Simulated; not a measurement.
# TaP3: a trial structure relaxed

Where does TaP3 go from the start given, ReO3 type (Pm-3m, No. 221)?

Computed with an electronic-structure code (DFT PBE, scalar-relativistic, plane waves, PAW, unless a step's input says otherwise).

**1. The starting structure**

It takes space group Pm-3m (No. 221, cubic). The conventional cell has a = 4.420 Å, b = 4.420 Å, c = 4.420 Å, α = 90.00°, β = 90.00°, γ = 90.00°. Ta (site symmetry m-3m) is surrounded by 6 P at 2.21 Å. P (site symmetry 4/mmm) has 2 Ta at 2.21 Å as nearest neighbours.

As a file:

```cif
data_structure
_symmetry_space_group_name_H-M 'Pm-3m'
_symmetry_Int_Tables_number 221
_cell_length_a 4.4203
_cell_length_b 4.4203
_cell_length_c 4.4203
_cell_angle_alpha 90.000
_cell_angle_beta 90.000
_cell_angle_gamma 90.000
_cell_volume 86.37
loop_
_atom_site_label
_atom_site_type_symbol
_atom_site_symmetry_multiplicity
_atom_site_Wyckoff_symbol
_atom_site_fract_x
_atom_site_fract_y
_atom_site_fract_z
_atom_site_occupancy
Ta1 Ta 1 a 0.00000 0.00000 0.00000 1
P1 P 3 d 0.50000 0.00000 0.00000 1
```

This is candidate A: ReO3 type (Pm-3m, No. 221).

**2. A first look at the start (candidate A)**

input.yaml

```yaml
crystal:
  lattice:
    - [4.420310984, 0.0, 0.0]
    - [0.0, 4.420310984, 0.0]
    - [0.0, 0.0, 4.420310984]
  atoms:
    - { symbol: Ta, position: [0.0, 0.0, 0.0] }
    - { symbol: P, position: [0.5, 0.0, 0.0] }
    - { symbol: P, position: [0.0, 0.5, 0.0] }
    - { symbol: P, position: [0.0, 0.0, 0.5] }
basis:
  ecutwfc: 420
kpoints:
  mp_grid: { grid: [4, 4, 4] }
hamiltonian:
  xc: pbe
scf:
  occupations: { method: gaussian, width: 0.1 }
  lower_state_search: "off"
output:
  forces: true
  stress: true
  eigenvalues: true
```

Run with:

```console
dft run input.yaml --threads 1 --pin off --max-ram 2560MiB --backend cpu --events-out ev --progress --plain --runs-dir out
```

Standard output (excerpt; [...] marks lines left out):

```text
Warning: RAYON_NUM_THREADS=1 ignored (pool sized by the plan → 1); use --threads N
[...]
Pseudopotentials: kind: paw
Pseudopotential: Ta, paw, valence charge 13, recommended cutoff 420 eV (normal), Ta.paw
Pseudopotential: P, paw, valence charge 5, recommended cutoff 420 eV (normal), P.paw
Functional definition: PBE
[...]
Crystal: 4 atoms, lattice volume = 86.369 Å³
Basis set: ecut = 420 eV, 1743 PW (Γ), exchange–correlation on 60×60×60 points (8 copies of the dense FFT grid, shifted against one another)
Bands: 18, of which v1, the nominal top of the filled ones, is band 14 counted from 1 (13 counted from 0)
Symmetry: 48 space group operations
Space group: Pm-3m (ITA 221), of the structure as read, at distance tolerance 4.4e-5 Å
[...]
E sigma→0 (E₀):  -12195.644429 eV
Entropy (-TS):   -0.022836 eV (-5.709 meV/atom)
Fermi energy:    7.573692 eV
[...]
--- Forces (eV/Å), atoms counted from 1 ---
  atom   1  Ta     0.00000000    -0.00000000    -0.00000000
  atom   2  P     -0.00000000    -0.00000000     0.00000000
  atom   3  P     -0.00000000    -0.00000000    -0.00000000
  atom   4  P     -0.00000000    -0.00000000     0.00000000
[...]
--- Stress (GPa, compression-positive) ---
       31.646899      -0.000000       0.000000
       -0.000000      31.646899      -0.000000
        0.000000       0.000000      31.646899
  P = ⅓ Tr σ = 31.6469 GPa (316.469 kbar)
--- Band table (eV; the first three rows and the last of 10) ---
  k-point 0: bands = ["-58.7261", "-25.7577", "-25.7577", "-25.7577", "-5.0196", "-2.2972", "-2.2972", "4.5241", "4.5241", "4.5241", "7.0163", "7.0163", "7.0163", "7.8399", "7.8399", "7.8399", "9.8592", "9.8592"]
[...]
```

It took 1.5 s on 1 thread of Arm Neoverse V1, shared host; peak memory 0.3 GiB.

The probe gives pressure 31.6 GPa, largest force 0.00 eV/Å, gap on this mesh none (metal). With stress or forces this large, a rough relaxation on a coarse mesh goes ahead of the careful one.

(Part 1 of 3 ends here.)
